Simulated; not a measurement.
# SnGe3O4: the cell at several levels of theory

How does the equilibrium cell of SnGe3O4 (litharge host) depend on the functional? It is relaxed with PBE-D3(BJ) and r2SCAN+rVV10. This is a trial cell built on a prototype, not taken from a measured structure, and it needn't be the compound's ground state.

Program: an electronic-structure code. PAW datasets, plane waves, zero pressure. These are computed values for a spin-unpolarised cell that may be hypothetical; none is a measurement.

**1. The cell**

The symmetry is Pmm2 (No. 25, orthorhombic); conventional cell a = 3.665 Å, b = 7.331 Å, c = 4.697 Å, 15.78 Å³ an atom. Around Sn lie 4 O at 2.14 Å; around Ge lie 4 O at 2.14 Å; around O lie 1 Sn at 2.14 Å and 3 Ge at 2.14 Å; around O lie 2 Ge at 2.14 Å and 2 Sn at 2.14 Å.

Structure file:

```cif
data_structure
_symmetry_space_group_name_H-M 'P 1'
_symmetry_Int_Tables_number 1
_cell_length_a 3.6655
_cell_length_b 7.3310
_cell_length_c 4.6970
_cell_angle_alpha 90.000
_cell_angle_beta 90.000
_cell_angle_gamma 90.000
_cell_volume 126.22
loop_
_atom_site_label
_atom_site_type_symbol
_atom_site_fract_x
_atom_site_fract_y
_atom_site_fract_z
_atom_site_occupancy
Sn1 Sn 0.50000 0.00000 0.76463 1
Ge1 Ge 0.00000 0.25000 0.23537 1
O1 O 0.50000 0.25000 0.00000 1
O2 O 0.00000 0.00000 0.00000 1
Ge2 Ge 0.50000 0.50000 0.76463 1
Ge3 Ge 0.00000 0.75000 0.23537 1
O3 O 0.50000 0.75000 0.00000 1
O4 O 0.00000 0.50000 0.00000 1
```

**2. Relaxation with PBE-D3(BJ)**

input.yaml reads:

```yaml
crystal:
  lattice:
    - [3.66548116, 0.0, 0.0]
    - [0.0, 7.33096231, 0.0]
    - [0.0, 0.0, 4.69699008]
  atoms:
    - { symbol: Sn, position: [0.5, 0.0, 0.76462614] }
    - { symbol: Ge, position: [0.0, 0.25, 0.23537386] }
    - { symbol: O, position: [0.5, 0.25, 0.0] }
    - { symbol: O, position: [0.0, 0.0, 0.0] }
    - { symbol: Ge, position: [0.5, 0.5, 0.76462614] }
    - { symbol: Ge, position: [0.0, 0.75, 0.23537386] }
    - { symbol: O, position: [0.5, 0.75, 0.0] }
    - { symbol: O, position: [0.0, 0.5, 0.0] }
kpoints:
  mp_grid: { grid: [6, 4, 6] }
hamiltonian:
  xc: pbe
  dispersion: d3bj
scf:
  occupations: { method: fermi_dirac, width: 0.02 }
relax:
  f_tol: 0.005
  cell: {}
```

Started as:

```console
$ dft run input.yaml --threads 4 --pin off --max-ram 6451MiB --backend cpu --events-out ev --progress --plain --runs-dir out
```

The program printed:

```text
Warning: RAYON_NUM_THREADS=4 ignored (pool sized by the plan → 4); use --threads N
Engine: dft, aarch64-unknown-linux-gnu
Pseudopotentials: kind: paw
Pseudopotential: Sn, paw, valence charge 14, recommended cutoff 420 eV (normal), Sn.paw
Pseudopotential: Ge, paw, valence charge 14, recommended cutoff 420 eV (normal), Ge.paw
Pseudopotential: O, paw, valence charge 6, recommended cutoff 420 eV (normal), O.paw
Functional definition: PBE
  parameter kappa = 0.804
  parameter beta = 0.06672455060314922
  exchange = pbe_x(kappa = kappa, mu = beta*pi^2/3)
  correlation = pbe_c(beta = beta)
Crystal: 8 atoms, lattice volume = 126.215 Å³
Basis set: ecut = 420 eV, 2459 PW (Γ), exchange–correlation on 50×100×64 points (8 copies of the dense FFT grid, shifted against one another)
Bands: 48, of which v1, the nominal top of the filled ones, is band 40 counted from 1 (39 counted from 0)
Symmetry: 4 space group operations
Space group: Pmm2 (ITA 25), of the structure as read, at distance tolerance 5.0e-5 Å
k-points: 48 of 144 (time reversal used)
Non-local potential: Sn, projectors of the file, l = 0: 2, l = 1: 2, l = 2: 2, l = 3: 2
Non-local potential: Ge, projectors of the file, l = 0: 2, l = 1: 2, l = 2: 3, l = 3: 1
Non-local potential: O, projectors of the file, l = 0: 2, l = 1: 2, l = 2: 1
PAW form: soft (Blöchl's): semilocal exchange-correlation on the pseudo side does not see the compensation charge
PAW one-centre angular grid: Sn, 590 points (default); XC on 64 Gauss nodes
PAW one-centre angular grid: Ge, 590 points (default); XC on 64 Gauss nodes
PAW one-centre angular grid: O, 110 points (default); XC on 64 Gauss nodes
Initial density: superposition of atomic densities (neutral atoms: chi_scale 0, normalization atom), corrected by the library's trained network
Initial wavefunctions: pseudopotential atomic-orbital guess
Functional: x = pbe(κ = 0.804, μ = 0.2195149727645171), c = pbe(β = 0.06672455060314922)
SCF iter   1: F=—  HF=-21179.118824 eV  |F-HF|=—  |Δ(HF+E_count)|=         —  Δρ=2.27e-3  dr2=6.27e-3  ethr=1.77e-3  ⟨swp⟩=6.2  Hψ=8889  notcnv=0  defer=4
preconditioner: auto → Resta (q_TF=auto, 2.529 Å⁻¹)  ε∞=3.3  [insulator: Δε(μ)=0.748 eV  Ē_g=19.492 eV  σ=0.020 eV  W_gap=1.00  n_scr=36 (ndim 8)  ℏωp=29.6 eV  f_vac=0.030  D(μ)=0.00/eV (n_scr^D=0)  ε∞_Penn≈3.3]
SCF iter   2: F=—  HF=-21179.117929 eV  |F-HF|=—  |Δ(HF+E_count)|=   8.95e-4  Δρ=1.25e-3  dr2=1.51e-3  ethr=7.84e-6  ⟨swp⟩=2.0  Hψ=4748  notcnv=0  defer=144
SCF iter   3: F=—  HF=-21179.118183 eV  |F-HF|=—  |Δ(HF+E_count)|=   2.53e-4  Δρ=6.22e-4  dr2=3.74e-4  ethr=1.89e-6  ⟨swp⟩=2.0  Hψ=4083  notcnv=0  defer=144
SCF iter   4: F=—  HF=-21179.118306 eV  |F-HF|=—  |Δ(HF+E_count)|=   1.24e-4  Δρ=1.25e-4  dr2=1.54e-5  ethr=4.67e-7  ⟨swp⟩=2.0  Hψ=2928  notcnv=0  defer=144
SCF iter   5: F=—  HF=-21179.118204 eV  |F-HF|=—  |Δ(HF+E_count)|=   1.02e-4  Δρ=7.62e-5  dr2=6.23e-6  ethr=1.92e-8  ⟨swp⟩=2.0  Hψ=4080  notcnv=0  defer=144
SCF iter   6: F=—  HF=-21179.118201 eV  |F-HF|=—  |Δ(HF+E_count)|=   2.61e-6  Δρ=2.67e-5  dr2=7.01e-7  ethr=7.78e-9  ⟨swp⟩=2.0  Hψ=4078  notcnv=0  defer=144
SCF iter   7: F=—  HF=-21179.118202 eV  |F-HF|=—  |Δ(HF+E_count)|=   6.58e-7  Δρ=2.79e-5  dr2=8.41e-7  ethr=8.77e-10  ⟨swp⟩=2.0  Hψ=4080  notcnv=0  defer=144
SCF iter   8: F=-21179.118202 eV  HF=-21179.118202 eV  |F-HF|=1.18e-8  |Δ(HF+E_count)|=   1.17e-7  Δρ=4.19e-6  dr2=1.75e-8  ethr=1.25e-10  ⟨swp⟩=3.0  Hψ=8239  notcnv=0
WARN: dispersion: an atom stands within reach of a switch of its C6 between two reference coordination numbers of its element: through that C6 alone, e_disp changes by 0.025 eV or more while the distances to its neighbours run over a stretch of 0.05 Å that contains this geometry (sites counted from 0 in the run's list of atoms or, in a supercell that it derives, in that cell's: here a list of 8) — site 4 (Ge): coordination number 3.849 (about 3.42 to 4.28 with every neighbour 0.05 Å farther or nearer), switch near 3.408 between the references 3.897 (weight 0.97) and 2.919 (weight 0.03), e_disp changing by some 0.03 eV. This is how the published method behaves, and the energy and the forces stay consistent. Where you compare this geometry's total energy with another's, compare their components.e_disp too, and, where the geometries are yours to choose, keep both on one side of the switch, which a site's coordination number tells: a relaxation that ends in reach of it can search the other side under relax.adjacent_minimum: search, except where no move that the cell, the constraints and the symmetry allow carries the atom there
SCF 1 converged in 8 iterations: F = -21179.118202 eV  dr2 = 1.75e-8
relax step   1: F+E_penalty+E_count = -21179.11820172 eV  Δ(F+E_penalty+E_count) = +0.000e0 eV  max|allowed force component| = 1.466e0 eV/Å  Δτ_max = 0.0000 Å  P = -1.734 GPa  Ω = 126.215 Å³  (8 SCF iters, dr2 threshold 1.00e-7 eV, accepted)
[... from here on, the SCF cycles and remarks between the steps are left out ...]
relax step   2: F+E_penalty+E_count = -21179.36707873 eV  Δ(F+E_penalty+E_count) = -2.489e-1 eV  max|allowed force component| = 6.998e-1 eV/Å  Δτ_max = 0.0991 Å  P = -1.342 GPa  Ω = 122.316 Å³  energy of the carried Pulay correction = +1.103e-2 eV  (7 SCF iters, dr2 threshold 8.00e-7 eV, accepted)
relax step   3: F+E_penalty+E_count = -21179.44828676 eV  Δ(F+E_penalty+E_count) = -8.121e-2 eV  max|allowed force component| = 2.148e-1 eV/Å  Δτ_max = 0.0451 Å  P = +0.178 GPa  Ω = 119.451 Å³  energy of the carried Pulay correction = +1.936e-2 eV  (7 SCF iters, dr2 threshold 8.00e-7 eV, accepted)
relax step   4: F+E_penalty+E_count = -21179.45307566 eV  Δ(F+E_penalty+E_count) = -4.789e-3 eV  max|allowed force component| = 5.116e-2 eV/Å  Δτ_max = 0.0212 Å  P = +0.017 GPa  Ω = 120.486 Å³  energy of the carried Pulay correction = +1.633e-2 eV  (6 SCF iters, dr2 threshold 8.00e-7 eV, accepted)
relax step   5: F+E_penalty+E_count = -21179.45608291 eV  Δ(F+E_penalty+E_count) = -3.007e-3 eV  max|allowed force component| = 1.069e-1 eV/Å  Δτ_max = 0.0189 Å  P = +0.138 GPa  Ω = 119.556 Å³  energy of the carried Pulay correction = +1.905e-2 eV  (6 SCF iters, dr2 threshold 2.07e-7 eV, accepted)
relax step   6: F+E_penalty+E_count = -21179.46078948 eV  Δ(F+E_penalty+E_count) = -4.707e-3 eV  max|allowed force component| = 2.310e-2 eV/Å  Δτ_max = 0.0125 Å  P = +0.176 GPa  Ω = 119.700 Å³  energy of the carried Pulay correction = +1.863e-2 eV  (5 SCF iters, dr2 threshold 8.00e-7 eV, accepted)
relax step   7: F+E_penalty+E_count = -21179.46815346 eV  Δ(F+E_penalty+E_count) = -7.364e-3 eV  max|allowed force component| = 7.407e-2 eV/Å  Δτ_max = 0.0445 Å  P = +0.122 GPa  Ω = 119.909 Å³  energy of the carried Pulay correction = +1.801e-2 eV  (6 SCF iters, dr2 threshold 8.00e-7 eV, accepted)
relax step   8: F+E_penalty+E_count = -21179.47369410 eV  Δ(F+E_penalty+E_count) = -5.541e-3 eV  max|allowed force component| = 1.991e-2 eV/Å  Δτ_max = 0.0416 Å  P = +0.018 GPa  Ω = 120.274 Å³  energy of the carried Pulay correction = +1.695e-2 eV  (6 SCF iters, dr2 threshold 4.94e-7 eV, accepted)
relax step   9: F+E_penalty+E_count = -21179.47451454 eV  Δ(F+E_penalty+E_count) = -8.204e-4 eV  max|allowed force component| = 1.549e-2 eV/Å  Δτ_max = 0.0121 Å  P = +0.035 GPa  Ω = 120.232 Å³  energy of the carried Pulay correction = +1.707e-2 eV  (6 SCF iters, dr2 threshold 6.37e-8 eV, accepted)
relax step  10: F+E_penalty+E_count = -21179.47438917 eV  Δ(F+E_penalty+E_count) = +1.254e-4 eV  max|allowed force component| = 5.507e-3 eV/Å  Δτ_max = 0.0049 Å  P = -0.004 GPa  Ω = 120.294 Å³  energy of the carried Pulay correction = +1.689e-2 eV  (6 SCF iters, dr2 threshold 1.50e-8 eV, accepted)
relax step  11: F+E_penalty+E_count = -21179.47436814 eV  Δ(F+E_penalty+E_count) = +2.104e-5 eV  max|allowed force component| = 8.409e-4 eV/Å  Δτ_max = 0.0005 Å  P = -0.003 GPa  Ω = 120.303 Å³  energy of the carried Pulay correction = +1.686e-2 eV  (5 SCF iters, dr2 threshold 1.90e-9 eV, accepted)
relax step  12: F+E_penalty+E_count = -21179.47836458 eV  Δ(F+E_penalty+E_count) = -3.996e-3 eV  max|allowed force component| = 2.232e-3 eV/Å  Δτ_max = 0.0000 Å  P = -0.007 GPa  Ω = 120.303 Å³  stress off target by 4.63e-1 GPa  SCF on the basis re-selected at this cell (its energy is not comparable with the rows above)  (9 SCF iters)
relax step  13: F+E_penalty+E_count = -21179.48417328 eV  Δ(F+E_penalty+E_count) = -5.809e-3 eV  max|allowed force component| = 4.101e-2 eV/Å  Δτ_max = 0.0468 Å  P = +0.155 GPa  Ω = 119.908 Å³  energy of the carried Pulay correction = +8.543e-4 eV  (6 SCF iters, dr2 threshold 5.37e-7 eV, accepted)
relax step  14: F+E_penalty+E_count = -21179.48368848 eV  Δ(F+E_penalty+E_count) = +4.848e-4 eV  max|allowed force component| = 1.922e-2 eV/Å  Δτ_max = 0.0151 Å  P = -0.052 GPa  Ω = 120.471 Å³  energy of the carried Pulay correction = -6.808e-4 eV  (6 SCF iters, dr2 threshold 3.52e-7 eV, accepted)
relax step  15: F+E_penalty+E_count = -21179.48441785 eV  Δ(F+E_penalty+E_count) = -7.294e-4 eV  max|allowed force component| = 3.535e-3 eV/Å  Δτ_max = 0.0028 Å  P = +0.007 GPa  Ω = 120.276 Å³  energy of the carried Pulay correction = -1.364e-4 eV  (5 SCF iters, dr2 threshold 7.39e-8 eV, accepted)
relax step  16: F+E_penalty+E_count = -21179.48644561 eV  Δ(F+E_penalty+E_count) = -2.028e-3 eV  max|allowed force component| = 3.580e-3 eV/Å  Δτ_max = 0.0000 Å  P = +0.026 GPa  Ω = 120.276 Å³  stress off target by 1.62e-1 GPa  SCF on the basis re-selected at this cell (its energy is not comparable with the rows above)  (8 SCF iters)
relax step  17: F+E_penalty+E_count = -21179.48660906 eV  Δ(F+E_penalty+E_count) = -1.635e-4 eV  max|allowed force component| = 3.127e-3 eV/Å  Δτ_max = 0.0086 Å  P = +0.002 GPa  Ω = 120.414 Å³  energy of the carried Pulay correction = -4.330e-4 eV  (6 SCF iters, dr2 threshold 6.59e-8 eV, accepted)
relax step  18: F+E_penalty+E_count = -21179.48718619 eV  Δ(F+E_penalty+E_count) = -5.771e-4 eV  max|allowed force component| = 3.121e-3 eV/Å  Δτ_max = 0.0000 Å  P = +0.008 GPa  Ω = 120.414 Å³  stress off target by 5.38e-2 GPa  SCF on the basis re-selected at this cell (its energy is not comparable with the rows above)  (7 SCF iters)
relax step  19: F+E_penalty+E_count = -21179.48703443 eV  Δ(F+E_penalty+E_count) = +1.518e-4 eV  max|allowed force component| = 6.994e-4 eV/Å  Δτ_max = 0.0031 Å  P = +0.007 GPa  Ω = 120.498 Å³  energy of the carried Pulay correction = -2.477e-4 eV  (6 SCF iters, dr2 threshold 7.24e-9 eV, accepted)
relax step  20: F+E_penalty+E_count = -21179.48719011 eV  Δ(F+E_penalty+E_count) = -1.557e-4 eV  max|allowed force component| = 7.139e-4 eV/Å  Δτ_max = 0.0000 Å  P = +0.008 GPa  Ω = 120.498 Å³  stress off target by 2.91e-2 GPa  SCF on the basis re-selected at this cell (its energy is not comparable with the rows above)  (6 SCF iters)
basis re-selected at this cell: Δ(F+E_penalty+E_count) = -1.557e-4 eV, ΔP = +0.001 GPa vs the last step (what re-selecting the basis moved, of the pressure what is left beyond the Pulay correction that the steps carried, after the strain that the cell walked since its last selection, with what the two solves' SCF thresholds leave and, on support functions, any second-order correction that the steps lacked; it is no measure of the basis error at this ecutwfc). This SCF's stress stands 2.91e-2 GPa from its target on what of the cell is left free (relax.cell.stress_tol is 5.00e-2 GPa) and its largest allowed force component is 7.14e-4 eV/Å (relax.f_tol is 5.00e-3 eV/Å): within both
dispersion: the relaxed geometry stands within reach of a switch of an atom's C6, across which e_disp changes (each atom's share, over what another start of this relaxation can change, counted as every distance, since the cell relaxes too: site 1 (Ge), some 0.03 eV, crossed with farther neighbours; site 4 (Ge), some 0.03 eV, crossed with farther neighbours; site 5 (Ge), some 0.03 eV, crossed with farther neighbours; some 0.10 eV in sum): a start on the other side of the switch can end at another minimum, lower or higher, and the walk did not compare the two: the deck asks for no search across the switch (relax.adjacent_minimum is not search) (hamiltonian.dispersion, Limitations)
SCF converged after 6 iterations
Free energy (F): -21179.487190 eV
Harris-Foulkes:  -21179.487190 eV  (|F-HF|=7.28e-11)
Internal energy: -21179.487190 eV  (E = F + TS)
E sigma→0 (E₀):  -21179.487190 eV
Entropy (-TS):   -0.000000 eV (-0.000 meV/atom)
Fermi energy:    9.320288 eV
--- Per-component energies (eV) ---
  E_band       = -535.330536
  E_kinetic    = 1217.904146
  E_local      = -9558.977420  (includes V_loc(G=0)·N_el)
  E_nonlocal   = 1408.090495
  E_hartree    = 4240.077263
  E_xc         = -903.759643
  E_vxc        = -665.152581  (∫ρ·V_xc dr)
  E_paw        = -10817.986536  (= ΣΔE_a)
  E_vpaw       = -1417.360561  (= ΣTr[D̂ρ^β])
  E_aug_tail   = 0.010735  (compensation charges beyond the density's cutoff)
  E_ewald      = -6763.176137
  E_disp       = -1.670094  (pairwise vdW)
  E_smearing   = -0.000000  (= −TS)
  E_closure    = -0.000000  (closes the sum)
  Σ components = -21179.487190   (vs F -21179.487190, Δ=0.00e0)
--- Forces (eV/Å), atoms counted from 1 ---
  atom   1  Sn    -0.00000000     0.00000000    -0.00000957
  atom   2  Ge     0.00000000    -0.00009790     0.00057170
  atom   3  O      0.00000000    -0.00000350     0.00024214
  atom   4  O     -0.00000000     0.00000000    -0.00045896
  atom   5  Ge    -0.00000000     0.00000000    -0.00044487
  atom   6  Ge     0.00000000     0.00009790     0.00057170
  atom   7  O      0.00000000     0.00000350     0.00024214
  atom   8  O     -0.00000000     0.00000000    -0.00071382
  max |Σ_I F_I| component: 4.47e-7 eV/Å
--- Stress (GPa, compression-positive) ---
        0.029060       0.000000      -0.000000
        0.000000      -0.012377       0.000000
       -0.000000       0.000000       0.008747
  P = ⅓ Tr σ = 0.0085 GPa (0.085 kbar)
--- Relaxed structure (16 steps of the walk, 16 accepted, 4 SCFs on fresh bases) ---
  F+E_penalty+E_count = -21179.48719011 eV   max|allowed force component| = 7.139e-4 eV/Å   (the final SCF, on the basis selected at the relaxed cell)
  cell:  # Å, volume = 120.4978 Å³
    - [3.9790725105255, 0.0, 0.0]
    - [0.0, 6.669751115654835, 0.0]
    - [0.0, 0.0, 4.5403335353122705]
  atoms:
    - { symbol: Sn, position: [0.49999999999999994, -1.8024528593118746e-20, 0.7365610474953951] }
    - { symbol: Ge, position: [7.093217265159175e-34, 0.25458619696982426, 0.22835690187693683] }
    - { symbol: O, position: [0.49999999999999994, 0.2618531407295966, 0.03870635348173149] }
    - { symbol: O, position: [-1.3135587528072547e-34, -1.8024528593118746e-20, -0.017868306805617094] }
    - { symbol: Ge, position: [0.49999999999999994, 0.49999999999999994, 0.780060210434244] }
    - { symbol: Ge, position: [2.8898292561759603e-34, 0.7454138030301758, 0.22835690187693683] }
    - { symbol: O, position: [0.49999999999999994, 0.7381468592704034, 0.03870635348173149] }
    - { symbol: O, position: [-1.3135587528072547e-34, 0.49999999999999994, -0.03287946184135834] }
```

Run time: 3.6 min. Hardware: 4 threads of Arm Neoverse N1, shared host; peak memory 0.57 GiB.

Step by step:

| step | energy change (meV/atom) | largest force (eV/Å) | pressure (GPa) | volume (Å³/atom) |
| --- | --- | --- | --- | --- |
| 1 | 0.0 | 1.4662 | -1.73 | 15.777 |
| 2 | -31.1 | 0.6998 | -1.34 | 15.289 |
| 3 | -41.3 | 0.2148 | 0.18 | 14.931 |
| 4 | -41.9 | 0.0512 | 0.02 | 15.061 |
| 5 | -42.2 | 0.1069 | 0.14 | 14.944 |
| 6 | -42.8 | 0.0231 | 0.18 | 14.962 |
| 7 | -43.7 | 0.0741 | 0.12 | 14.989 |
| 8 | -44.4 | 0.0199 | 0.02 | 15.034 |
| 9 | -44.5 | 0.0155 | 0.03 | 15.029 |
| 10 | -44.5 | 0.0055 | 0.00 | 15.037 |
| 11 | -44.5 | 0.0008 | 0.00 | 15.038 |
| 12 | -45.0 | 0.0022 | -0.01 | 15.038 |
| 13 | -45.7 | 0.0410 | 0.16 | 14.988 |
| 14 | -45.7 | 0.0192 | -0.05 | 15.059 |
| 15 | -45.8 | 0.0035 | 0.01 | 15.034 |
| 16 | -46.0 | 0.0036 | 0.03 | 15.034 |
| 17 | -46.1 | 0.0031 | 0.00 | 15.052 |
| 18 | -46.1 | 0.0031 | 0.01 | 15.052 |
| 19 | -46.1 | 0.0007 | 0.01 | 15.062 |
| 20 | -46.1 | 0.0007 | 0.01 | 15.062 |


The table lists every geometry solved, with passes on a fresh basis, whose energies don't compare exactly with the rows above.

|  | before | after | change |
| --- | --- | --- | --- |
| a (Å) | 3.665 | 3.979 | +8.56 % |
| b (Å) | 7.331 | 6.670 | -9.02 % |
| c (Å) | 4.697 | 4.540 | -3.34 % |
| volume (Å³/atom) | 15.777 | 15.062 | -4.53 % |
| shortest distance (Å) | 2.140 | 1.975 | -7.71 % |
| space group | Pmm2 | Pmm2 | same |

(Continued in part 2 of 2.)
